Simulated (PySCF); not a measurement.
# C2H4O2Si: NMR shifts at several levels of theory

Aim: compute the NMR shifts of C2H4O2Si (`O=C[SiH2]C=O`) at several levels, and see how far they spread and what each costs.

The runs use PySCF 2.14.0, with density-fitted response routines of our own; the level of theory stands in each step. All values are computed, except where a source is named. Atoms are numbered from 0 throughout.

**1. The molecule as given**

9 atoms, charge 0, multiplicity 1; geometry from: GFN2-xTB. The atoms were then displaced at random by about 0.01 Å, so the start is not that level's minimum.

Bonds of the start (Å): O0–C1 1.21, C1–Si2 1.92, Si2–C3 1.97, C3–O4 1.19, C1–H5 1.11, Si2–H6 1.45, Si2–H7 1.46, C3–H8 1.12.

**2. Optimising the geometry at PBE0-D3(BJ)/def2-SVP**

What the job is given:

```
{"job": {"xc": "PBE0", "basis": "def2-SVP", "d3": "d3bj", "grid": 1, "shake": 0.01, "kind": "geom"}, "charge": 0, "multiplicity": 1}
O     -1.769040    -1.299980     0.908810
C     -1.404410    -0.685150    -0.068340
Si    -0.168860     0.778690     0.014850
C      1.587950    -0.111290     0.015620
O      2.291810    -0.159140    -0.939070
H     -1.753190    -0.989800    -1.074990
H     -0.291390     1.607400    -1.166350
H     -0.276160     1.471250     1.298400
H      1.841090    -0.629130     0.977350
```

Started as:

```console
$ OMP_NUM_THREADS=1 python probes_run.py task.json out
```

This one command runs all jobs of the session in turn.

Log:

```text
step   0  E = -517.85927655  max force = 0.027677
step   1  E = -517.86124042  max force = 0.012961
step   2  E = -517.86152046  max force = 0.002149
step   3  E = -517.86156966  max force = 0.003815
step   4  E = -517.86164023  max force = 0.002729
step   5  E = -517.86167480  max force = 0.001277
step   6  E = -517.86169591  max force = 0.001112
step   7  E = -517.86172326  max force = 0.001816
step   8  E = -517.86173135  max force = 0.000934
step   9  E = -517.86174087  max force = 0.000862
step  10  E = -517.86174062  max force = 0.000428
optimisation converged
```

It took 28 s on 1 thread of Arm Neoverse V1, shared host; peak memory 0.39 GiB.

Along the way:

| step | energy from step 0 (eV) | largest force component (eV/Å) |
| --- | --- | --- |
| 0 | 0.0000 | 1.4232 |
| 1 | -0.0534 | 0.6665 |
| 2 | -0.0611 | 0.1105 |
| 3 | -0.0624 | 0.1962 |
| 4 | -0.0643 | 0.1403 |
| 5 | -0.0653 | 0.0657 |
| 6 | -0.0658 | 0.0572 |
| 7 | -0.0666 | 0.0934 |
| 8 | -0.0668 | 0.0480 |
| 9 | -0.0671 | 0.0443 |
| 10 | -0.0671 | 0.0220 |

Distances of close pairs at the start and the end, largest changes first:

| bond | before (Å) | after (Å) | change (Å) |
| --- | --- | --- | --- |
| Si2–H6 | 1.448 | 1.490 | +0.042 |
| Si2–C3 | 1.969 | 1.936 | -0.033 |
| Si2–H7 | 1.462 | 1.490 | +0.028 |
| C1–Si2 | 1.917 | 1.937 | +0.020 |
| C1–H5 | 1.108 | 1.126 | +0.017 |
| C3–O4 | 1.187 | 1.204 | +0.017 |
| O0–C1 | 1.211 | 1.205 | -0.006 |
| C3–H8 | 1.121 | 1.126 | +0.005 |

The next job starts from the end point, and lists it.

| at the end point | value |
| --- | --- |
| point group (found at 0.08 Å tolerance) | C1 |
| rotational constants (GHz, main isotopes) | 8.169, 2.148, 1.913 |
| dipole moment (D) | 1.34 |

**3. Nuclear shieldings: HF/pcSseg-2**

What the job is given:

```
{"job": {"kind": "nmr", "xc": "HF", "basis": "pcSseg-2", "pop": false}, "charge": 0, "multiplicity": 1}
O     -1.951078    -1.052592     0.875383
C     -1.480622    -0.540493    -0.108227
Si    -0.059930     0.769864     0.026899
C      1.563695    -0.284634     0.061269
O      2.201360    -0.496854    -0.937563
H     -1.831222    -0.849084    -1.132256
H     -0.030998     1.658654    -1.168390
H     -0.231535     1.516738     1.305068
H      1.878732    -0.736234     1.043323
```

Level: GIAO HF/pcSseg-2 NMR shielding, non-relativistic, gas phase.

Log:

```text
final grid: 78248 points
cycle   1  E = -516.5293429766  dE =  6.202e-01  |g| = 9.712e-01  |ddm| = 2.141e+00
cycle   2  E = -516.6240720244  dE = -9.473e-02  |g| = 8.844e-01  |ddm| = 8.596e-01
cycle   3  E = -516.7629199665  dE = -1.388e-01  |g| = 7.989e-02  |ddm| = 4.206e-01
cycle   4  E = -516.7666951168  dE = -3.775e-03  |g| = 3.165e-02  |ddm| = 1.090e-01
cycle   5  E = -516.7673332116  dE = -6.381e-04  |g| = 1.277e-02  |ddm| = 4.801e-02
cycle   6  E = -516.7674686719  dE = -1.355e-04  |g| = 5.049e-03  |ddm| = 2.457e-02
cycle   7  E = -516.7674827389  dE = -1.407e-05  |g| = 1.445e-03  |ddm| = 7.668e-03
cycle   8  E = -516.7674840961  dE = -1.357e-06  |g| = 3.844e-04  |ddm| = 2.293e-03
cycle   9  E = -516.7674842263  dE = -1.302e-07  |g| = 1.734e-04  |ddm| = 7.110e-04
cycle  10  E = -516.7674842481  dE = -2.178e-08  |g| = 9.141e-05  |ddm| = 2.511e-04
cycle  11  E = -516.7674842571  dE = -8.972e-09  |g| = 4.690e-05  |ddm| = 1.625e-04
cycle  12  E = -516.7674842619  dE = -4.783e-09  |g| = 1.861e-05  |ddm| = 1.538e-04
cycle  13  E = -516.7674842626  dE = -7.471e-10  |g| = 5.167e-06  |ddm| = 7.378e-05
converged SCF energy = -516.7674842626

GIAO shielding tensors (ppm)
atom      isotropic    diamagn.    paramagn.     s11        s22        s33       span
  0 O     -611.167     392.104   -1003.271  -1656.971   -609.881    433.350   2090.321
  1 C      -46.431     250.695    -297.126   -168.158    -85.755    114.621    282.779
  2 Si     446.076     875.833    -429.757    409.303    424.972    503.952     94.649
  3 C      -45.526     250.757    -296.283   -166.098    -84.796    114.315    280.413
  4 O     -607.414     391.761    -999.176  -1647.044   -607.123    431.924   2078.968
  5 H       20.350      28.314      -7.964     15.696     21.184     24.170      8.474
  6 H       27.485      29.403      -1.918     24.944     26.371     31.139      6.195
  7 H       27.493      29.355      -1.862     24.809     26.613     31.057      6.249
  8 H       20.420      28.488      -8.068     15.798     21.223     24.237      8.439
```

Wall time 11 s (1 thread of Arm Neoverse V1, shared host); peak memory 0.98 GiB.

The references, computed at this level on geometries of the same kind, shield at (ppm): 1H TMS 31.68, 13C TMS 191.5, 29Si TMS 383.0, 17O H2O 326.3. Their shielding less the atom's gives the shift. The references are single molecules in the gas phase, so shifts against H2O, NH3, PH3, H3PO4 or CFCl3 are not on the usual liquid scales and can be off by tens of ppm. Atoms listed in one row are averaged.

| atoms | environment | σ (ppm) | δ (ppm) |
| --- | --- | --- | --- |
| C1, C3 | carbonyl carbon | -46.0 | 237.5 |
| H5, H8 | hydrogen on a carbonyl carbon | 20.38 | 11.30 |
| H6, H7 | hydrogen on a silicon bonded to 2 C | 27.49 | 4.19 |
| O0, O4 | carbonyl oxygen | -609.3 | 935.6 |
| Si2 | silicon bonded to 2 C, 2 H | 446.1 | -63.1 |

**4. Nuclear shieldings: LDA/pcSseg-2**

Settings changed since step 3:

```diff
@@ -1,2 +1,2 @@
-{"job": {"kind": "nmr", "xc": "HF", "basis": "pcSseg-2", "pop": false}, "charge": 0, "multiplicity": 1}
+{"job": {"kind": "nmr", "xc": "LDA", "basis": "pcSseg-2", "pop": false}, "charge": 0, "multiplicity": 1}
 O     -1.951078    -1.052592     0.875383
```

Method: GIAO LDA/pcSseg-2 NMR shielding, non-relativistic, gas phase.

Log:

```text
coarse grid: 8448 points
cycle   1  E = -515.4529869675  dE =  5.709e-01  |g| = 1.079e+00  |ddm| = 2.278e+00
cycle   2  E = -513.0152622668  dE =  2.438e+00  |g| = 3.424e+00  |ddm| = 5.141e+00
cycle   3  E = -515.6635578570  dE = -2.648e+00  |g| = 1.776e-01  |ddm| = 4.762e+00
cycle   4  E = -515.6691593408  dE = -5.601e-03  |g| = 1.242e-01  |ddm| = 2.988e-01
cycle   5  E = -515.6729872097  dE = -3.828e-03  |g| = 3.258e-02  |ddm| = 1.219e-01
cycle   6  E = -515.6732323142  dE = -2.451e-04  |g| = 1.807e-02  |ddm| = 4.594e-02
cycle   7  E = -515.6732915251  dE = -5.921e-05  |g| = 7.918e-03  |ddm| = 1.659e-02
cycle   8  E = -515.6733039672  dE = -1.244e-05  |g| = 1.689e-03  |ddm| = 5.822e-03
cycle   9  E = -515.6733044023  dE = -4.351e-07  |g| = 7.779e-04  |ddm| = 1.670e-03
final grid: 78248 points
cycle  10  E = -515.6646638676  dE = -2.869e-05  |g| = 3.102e-03  |ddm| = 1.827e-02
cycle  11  E = -515.6646539693  dE =  9.898e-06  |g| = 7.379e-03  |ddm| = 7.037e-03
cycle  12  E = -515.6646653171  dE = -1.135e-05  |g| = 1.469e-03  |ddm| = 5.073e-03
cycle  13  E = -515.6646656648  dE = -3.477e-07  |g| = 5.605e-04  |ddm| = 1.141e-03
cycle  14  E = -515.6646657559  dE = -9.100e-08  |g| = 1.055e-04  |ddm| = 5.840e-04
cycle  15  E = -515.6646657585  dE = -2.629e-09  |g| = 3.685e-05  |ddm| = 1.310e-04
cycle  16  E = -515.6646657587  dE = -1.975e-10  |g| = 2.299e-05  |ddm| = 3.832e-05
converged SCF energy = -515.6646657587

GIAO shielding tensors (ppm)
atom      isotropic    diamagn.    paramagn.     s11        s22        s33       span
  0 O     -625.471     391.584   -1017.054  -1717.202   -527.634    368.424   2085.626
  1 C      -74.268     249.888    -324.156   -192.324   -103.961     73.480    265.805
  2 Si     377.046     880.539    -503.493    348.545    385.197    397.396     48.851
  3 C      -73.664     249.885    -323.549   -190.600   -103.792     73.399    263.998
  4 O     -621.083     391.079   -1012.163  -1701.671   -526.792    365.213   2066.884
  5 H       18.167      27.477      -9.309     13.044     18.700     22.758      9.714
  6 H       25.933      28.687      -2.754     23.907     25.030     28.861      4.954
  7 H       25.882      28.591      -2.710     23.797     25.121     28.727      4.931
  8 H       18.267      27.575      -9.308     13.166     18.768     22.865      9.699
```

It took 24 s on 1 thread of Arm Neoverse V1, shared host; peak memory 0.86 GiB.

This run: δ C1 254.2, O0 957.6, Si2 -74.0, H5 12.55, H6 4.86 ppm (means over like atoms).

**5. Nuclear shieldings: PBE/pcSseg-2**

Settings changed since step 4:

```diff
@@ -1,2 +1,2 @@
-{"job": {"kind": "nmr", "xc": "LDA", "basis": "pcSseg-2", "pop": false}, "charge": 0, "multiplicity": 1}
+{"job": {"kind": "nmr", "xc": "PBE", "basis": "pcSseg-2", "pop": false}, "charge": 0, "multiplicity": 1}
 O     -1.951078    -1.052592     0.875383
```

Method: GIAO PBE/pcSseg-2 NMR shielding, non-relativistic, gas phase.

Log:

```text
coarse grid: 8448 points
cycle   1  E = -517.9915606647  dE =  5.811e-01  |g| = 1.076e+00  |ddm| = 2.218e+00
cycle   2  E = -515.5848966492  dE =  2.407e+00  |g| = 3.403e+00  |ddm| = 5.284e+00
cycle   3  E = -518.2038984459  dE = -2.619e+00  |g| = 1.636e-01  |ddm| = 4.905e+00
cycle   4  E = -518.2086674599  dE = -4.769e-03  |g| = 1.161e-01  |ddm| = 2.714e-01
cycle   5  E = -518.2119875284  dE = -3.320e-03  |g| = 2.894e-02  |ddm| = 1.126e-01
cycle   6  E = -518.2122246986  dE = -2.372e-04  |g| = 1.002e-02  |ddm| = 4.023e-02
cycle   7  E = -518.2122422731  dE = -1.757e-05  |g| = 5.822e-03  |ddm| = 1.141e-02
cycle   8  E = -518.2122486126  dE = -6.339e-06  |g| = 1.943e-03  |ddm| = 4.823e-03
final grid: 78248 points
cycle   9  E = -518.2115315016  dE =  5.697e-06  |g| = 1.970e-02  |ddm| = 3.090e-02
cycle  10  E = -518.2108656938  dE =  6.658e-04  |g| = 6.201e-02  |ddm| = 3.718e-02
cycle  11  E = -518.2116018945  dE = -7.362e-04  |g| = 2.304e-03  |ddm| = 3.074e-02
cycle  12  E = -518.2116029631  dE = -1.069e-06  |g| = 9.254e-04  |ddm| = 2.730e-03
cycle  13  E = -518.2116031177  dE = -1.545e-07  |g| = 5.319e-04  |ddm| = 1.007e-03
cycle  14  E = -518.2116031734  dE = -5.574e-08  |g| = 9.142e-05  |ddm| = 3.688e-04
cycle  15  E = -518.2116031749  dE = -1.511e-09  |g| = 4.351e-05  |ddm| = 1.033e-04
cycle  16  E = -518.2116031755  dE = -5.330e-10  |g| = 1.142e-05  |ddm| = 4.597e-05
converged SCF energy = -518.2116031755

GIAO shielding tensors (ppm)
atom      isotropic    diamagn.    paramagn.     s11        s22        s33       span
  0 O     -583.093     391.820    -974.913  -1599.897   -515.098    365.714   1965.611
  1 C      -62.524     249.565    -312.090   -169.308    -93.780     75.515    244.822
  2 Si     397.782     880.099    -482.317    365.606    402.926    424.813     59.207
  3 C      -61.965     249.551    -311.516   -167.759    -93.483     75.348    243.108
  4 O     -579.090     391.322    -970.412  -1585.765   -514.138    362.632   1948.397
  5 H       18.729      27.685      -8.956     13.921     19.304     22.964      9.043
  6 H       26.589      29.444      -2.855     24.547     25.648     29.571      5.024
  7 H       26.537      29.358      -2.821     24.438     25.744     29.429      4.991
  8 H       18.826      27.825      -9.000     14.043     19.370     23.064      9.021
```

Wall time 28 s (1 thread of Arm Neoverse V1, shared host); peak memory 0.74 GiB.

In short: δ C1 241.6, O0 909.0, Si2 -74.3, H5 12.40, H6 4.62 ppm (means over like atoms).

**6. NMR shieldings: BLYP/pcSseg-2**

Settings changed since step 5:

```diff
@@ -1,2 +1,2 @@
-{"job": {"kind": "nmr", "xc": "PBE", "basis": "pcSseg-2", "pop": false}, "charge": 0, "multiplicity": 1}
+{"job": {"kind": "nmr", "xc": "BLYP", "basis": "pcSseg-2", "pop": false}, "charge": 0, "multiplicity": 1}
 O     -1.951078    -1.052592     0.875383
```

Method: GIAO BLYP/pcSseg-2 NMR shielding, non-relativistic, gas phase.

Log:

```text
coarse grid: 8448 points
cycle   1  E = -518.3193058521  dE =  5.999e-01  |g| = 1.163e+00  |ddm| = 2.220e+00
cycle   2  E = -515.4562324087  dE =  2.863e+00  |g| = 3.665e+00  |ddm| = 6.342e+00
cycle   3  E = -518.5614763491  dE = -3.105e+00  |g| = 1.814e-01  |ddm| = 5.990e+00
cycle   4  E = -518.5677760002  dE = -6.300e-03  |g| = 1.252e-01  |ddm| = 3.160e-01
cycle   5  E = -518.5717246264  dE = -3.949e-03  |g| = 3.271e-02  |ddm| = 1.284e-01
cycle   6  E = -518.5720218934  dE = -2.973e-04  |g| = 1.036e-02  |ddm| = 4.412e-02
cycle   7  E = -518.5720425382  dE = -2.064e-05  |g| = 5.440e-03  |ddm| = 1.188e-02
cycle   8  E = -518.5720470981  dE = -4.560e-06  |g| = 2.784e-03  |ddm| = 5.161e-03
final grid: 78248 points
cycle   9  E = -518.5740988463  dE = -2.107e-05  |g| = 1.029e-02  |ddm| = 2.562e-02
cycle  10  E = -518.5739135016  dE =  1.853e-04  |g| = 3.265e-02  |ddm| = 2.304e-02
cycle  11  E = -518.5741182459  dE = -2.047e-04  |g| = 1.883e-03  |ddm| = 1.834e-02
cycle  12  E = -518.5741189614  dE = -7.155e-07  |g| = 4.736e-04  |ddm| = 2.179e-03
cycle  13  E = -518.5741189951  dE = -3.374e-08  |g| = 3.550e-04  |ddm| = 5.041e-04
cycle  14  E = -518.5741190174  dE = -2.228e-08  |g| = 8.348e-05  |ddm| = 2.397e-04
cycle  15  E = -518.5741190187  dE = -1.355e-09  |g| = 3.227e-05  |ddm| = 9.429e-05
cycle  16  E = -518.5741190190  dE = -2.818e-10  |g| = 8.316e-06  |ddm| = 3.320e-05
converged SCF energy = -518.5741190190

GIAO shielding tensors (ppm)
atom      isotropic    diamagn.    paramagn.     s11        s22        s33       span
  0 O     -579.349     391.579    -970.928  -1580.066   -520.653    362.670   1942.736
  1 C      -66.634     248.696    -315.330   -175.270    -96.153     71.520    246.790
  2 Si     386.688     879.234    -492.546    352.414    388.879    418.772     66.358
  3 C      -66.089     248.708    -314.797   -173.756    -95.828     71.318    245.074
  4 O     -575.416     391.075    -966.491  -1566.362   -519.608    359.722   1926.084
  5 H       19.017      28.017      -9.000     14.273     19.608     23.171      8.898
  6 H       26.920      29.460      -2.540     24.878     25.983     29.900      5.022
  7 H       26.873      29.385      -2.511     24.775     26.085     29.760      4.985
  8 H       19.112      28.154      -9.042     14.394     19.673     23.269      8.875
```

Run time: 28 s. Hardware: 1 thread of Arm Neoverse V1, shared host; peak memory 0.84 GiB.

Key values: δ C1 241.4, O0 902.6, Si2 -77.0, H5 12.31, H6 4.48 ppm (means over like atoms).

**7. NMR shieldings: BP86/pcSseg-2**

Settings changed since step 6:

```diff
@@ -1,2 +1,2 @@
-{"job": {"kind": "nmr", "xc": "BLYP", "basis": "pcSseg-2", "pop": false}, "charge": 0, "multiplicity": 1}
+{"job": {"kind": "nmr", "xc": "BP86", "basis": "pcSseg-2", "pop": false}, "charge": 0, "multiplicity": 1}
 O     -1.951078    -1.052592     0.875383
```

With the program's defaults for keys left out, this is: GIAO BP86/pcSseg-2 NMR shielding, non-relativistic, gas phase.

Log:

```text
coarse grid: 8448 points
cycle   1  E = -518.4165061807  dE =  5.882e-01  |g| = 1.098e+00  |ddm| = 2.215e+00
cycle   2  E = -515.9583644967  dE =  2.458e+00  |g| = 3.436e+00  |ddm| = 4.853e+00
cycle   3  E = -518.6368943192  dE = -2.679e+00  |g| = 1.654e-01  |ddm| = 4.483e+00
cycle   4  E = -518.6418969235  dE = -5.003e-03  |g| = 1.146e-01  |ddm| = 2.690e-01
cycle   5  E = -518.6451220896  dE = -3.225e-03  |g| = 2.892e-02  |ddm| = 1.064e-01
cycle   6  E = -518.6453575301  dE = -2.354e-04  |g| = 8.759e-03  |ddm| = 3.833e-02
cycle   7  E = -518.6453751384  dE = -1.761e-05  |g| = 3.315e-03  |ddm| = 9.831e-03
cycle   8  E = -518.6453760595  dE = -9.211e-07  |g| = 2.811e-03  |ddm| = 4.339e-03
final grid: 78248 points
cycle   9  E = -518.6478259263  dE = -2.039e-05  |g| = 1.154e-02  |ddm| = 2.461e-02
cycle  10  E = -518.6475833033  dE =  2.426e-04  |g| = 3.696e-02  |ddm| = 2.663e-02
cycle  11  E = -518.6478506515  dE = -2.673e-04  |g| = 1.161e-03  |ddm| = 2.093e-02
cycle  12  E = -518.6478506304  dE =  2.110e-08  |g| = 9.028e-04  |ddm| = 9.113e-04
cycle  13  E = -518.6478507964  dE = -1.660e-07  |g| = 1.965e-04  |ddm| = 5.055e-04
cycle  14  E = -518.6478508029  dE = -6.440e-09  |g| = 7.985e-05  |ddm| = 2.205e-04
cycle  15  E = -518.6478508048  dE = -1.880e-09  |g| = 2.035e-05  |ddm| = 9.650e-05
cycle  16  E = -518.6478508049  dE = -1.094e-10  |g| = 2.539e-06  |ddm| = 1.702e-05
converged SCF energy = -518.6478508049

GIAO shielding tensors (ppm)
atom      isotropic    diamagn.    paramagn.     s11        s22        s33       span
  0 O     -574.370     390.866    -965.236  -1577.943   -513.767    368.601   1946.544
  1 C      -61.389     249.831    -311.220   -167.754    -92.462     76.047    243.801
  2 Si     397.044     880.024    -482.980    364.409    401.870    424.852     60.444
  3 C      -60.829     249.829    -310.658   -166.255    -92.146     75.915    242.169
  4 O     -570.555     390.368    -960.923  -1564.562   -512.774    365.673   1930.235
  5 H       18.856      27.772      -8.916     14.087     19.443     23.038      8.951
  6 H       26.650      29.393      -2.743     24.602     25.685     29.663      5.061
  7 H       26.599      29.305      -2.705     24.492     25.787     29.519      5.027
  8 H       18.948      27.903      -8.955     14.203     19.504     23.135      8.932
```

Wall time 28 s (1 thread of Arm Neoverse V1, shared host); peak memory 0.84 GiB.

In short: δ C1 240.3, O0 898.5, Si2 -75.0, H5 12.33, H6 4.61 ppm (means over like atoms).

**8. Nuclear shieldings: OPBE/pcSseg-2**

Settings changed since step 7:

```diff
@@ -1,2 +1,2 @@
-{"job": {"kind": "nmr", "xc": "BP86", "basis": "pcSseg-2", "pop": false}, "charge": 0, "multiplicity": 1}
+{"job": {"kind": "nmr", "xc": "OPBE", "basis": "pcSseg-2", "pop": false}, "charge": 0, "multiplicity": 1}
 O     -1.951078    -1.052592     0.875383
```

With the program's defaults for keys left out, this is: GIAO OPBE/pcSseg-2 NMR shielding, non-relativistic, gas phase.

Log:

```text
coarse grid: 8448 points
cycle   1  E = -518.2465429611  dE =  5.614e-01  |g| = 1.022e+00  |ddm| = 2.225e+00
cycle   2  E = -516.1507809773  dE =  2.096e+00  |g| = 3.182e+00  |ddm| = 4.908e+00
cycle   3  E = -518.4482369585  dE = -2.297e+00  |g| = 1.367e-01  |ddm| = 4.494e+00
cycle   4  E = -518.4514447212  dE = -3.208e-03  |g| = 1.011e-01  |ddm| = 2.427e-01
cycle   5  E = -518.4539919614  dE = -2.547e-03  |g| = 2.395e-02  |ddm| = 1.040e-01
cycle   6  E = -518.4541415203  dE = -1.496e-04  |g| = 1.091e-02  |ddm| = 3.396e-02
cycle   7  E = -518.4541620458  dE = -2.053e-05  |g| = 6.252e-03  |ddm| = 1.212e-02
cycle   8  E = -518.4541698467  dE = -7.801e-06  |g| = 1.563e-03  |ddm| = 4.814e-03
final grid: 78248 points
cycle   9  E = -518.4539364685  dE = -4.295e-05  |g| = 3.436e-02  |ddm| = 4.769e-02
cycle  10  E = -518.4520737523  dE =  1.863e-03  |g| = 1.031e-01  |ddm| = 6.556e-02
cycle  11  E = -518.4541495112  dE = -2.076e-03  |g| = 3.372e-03  |ddm| = 5.293e-02
cycle  12  E = -518.4541516023  dE = -2.091e-06  |g| = 1.440e-03  |ddm| = 4.076e-03
cycle  13  E = -518.4541521814  dE = -5.791e-07  |g| = 5.511e-04  |ddm| = 1.967e-03
cycle  14  E = -518.4541522421  dE = -6.067e-08  |g| = 2.536e-04  |ddm| = 5.351e-04
cycle  15  E = -518.4541522530  dE = -1.088e-08  |g| = 9.356e-05  |ddm| = 1.663e-04
cycle  16  E = -518.4541522553  dE = -2.317e-09  |g| = 6.053e-06  |ddm| = 8.093e-05
cycle  17  E = -518.4541522553  dE = -6.366e-12  |g| = 4.001e-06  |ddm| = 1.216e-05
converged SCF energy = -518.4541522553

GIAO shielding tensors (ppm)
atom      isotropic    diamagn.    paramagn.     s11        s22        s33       span
  0 O     -536.802     394.008    -930.810  -1492.420   -487.813    369.826   1862.245
  1 C      -47.677     250.511    -298.188   -146.104    -79.950     83.022    229.126
  2 Si     424.221     881.303    -457.081    393.677    429.056    449.932     56.255
  3 C      -47.127     250.433    -297.560   -144.625    -79.613     82.857    227.482
  4 O     -532.856     393.521    -926.377  -1478.744   -486.693    366.868   1845.613
  5 H       18.814      27.389      -8.575     14.196     19.388     22.857      8.661
  6 H       26.652      30.161      -3.509     24.609     25.702     29.644      5.035
  7 H       26.593      30.072      -3.479     24.487     25.796     29.495      5.007
  8 H       18.909      27.588      -8.679     14.322     19.452     22.955      8.633
```

Wall time 29 s (1 thread of Arm Neoverse V1, shared host); peak memory 0.84 GiB.

Key values: δ C1 231.8, O0 864.0, Si2 -68.7, H5 12.34, H6 4.58 ppm (means over like atoms).

[end of part 1 of 2]
